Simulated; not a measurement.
BGeH₄NO, SMILES [NH2][GeH]1[BH][O]1, a ladder of methods at one geometry

Computed with an electronic-structure code, Python API.

`methods_bgeh4no.py`:
```python
"""BGeH4NO at several levels of theory."""

import warnings

import dft as az

warnings.simplefilter("ignore", az.DeckWarning)

geometry = (
    az.Crystal.molecule()
    .atom("N", [-0.6603, 1.4899, -0.0845])
    .atom("Ge", [0.6457, 0.2739, 0.1255])
    .atom("B", [-0.0674, -1.6612, 0.4916])
    .atom("O", [0.3426, -1.133, -0.8222])
    .atom("H", [-0.9021, 1.5812, -1.1385])
    .atom("H", [-1.5646, 1.1549, 0.3518])
    .atom("H", [2.1018, 0.7183, -0.2906])
    .atom("H", [0.1964, -2.4811, 1.3111])
)

job = geometry.calculation().basis(gaussian="def2-SVP")

methods = ["mp2", "ccsd", "ccsd_t"]
reports = [job.correlation(m).run().report for m in methods]
print(f"Hartree-Fock reference {reports[0]['reference_energy_ev'] / 27.211386246:.6f} Ha")
best = reports[-1]["free_energy_ev"] - reports[-1]["reference_energy_ev"]
for method, each in zip(methods, reports):
    gained = each["free_energy_ev"] - each["reference_energy_ev"]
    print(f"{method:8s} total {each['free_energy_ev'] / 27.211386246:.6f} Ha  correlation {gained:9.4f} eV  ({100 * gained / best:.1f} % of the last)")
```

```console
$ python methods_bgeh4no.py
Hartree-Fock reference -2231.239099 Ha
mp2      total -2231.914269 Ha  correlation  -18.3723 eV  (93.9 % of the last)
ccsd     total -2231.934406 Ha  correlation  -18.9203 eV  (96.7 % of the last)
ccsd_t   total -2231.958236 Ha  correlation  -19.5687 eV  (100.0 % of the last)
```

What to keep in mind:
- Total energies depend on the basis set; only differences at equal settings carry meaning.
- The geometry is a force-field or estimated start, not a minimum of this method, and the basis set is short of its limit. A lower total doesn't mark the better method: functionals have no common bound, and MP2 and coupled cluster aren't variational.
- Inner cores stay frozen; a filled d shell under the valence of the heavier atoms is correlated with it.
- Timing: 24 s on 1 thread of Arm Neoverse V1 (shared host), peak memory 0.41 GiB.
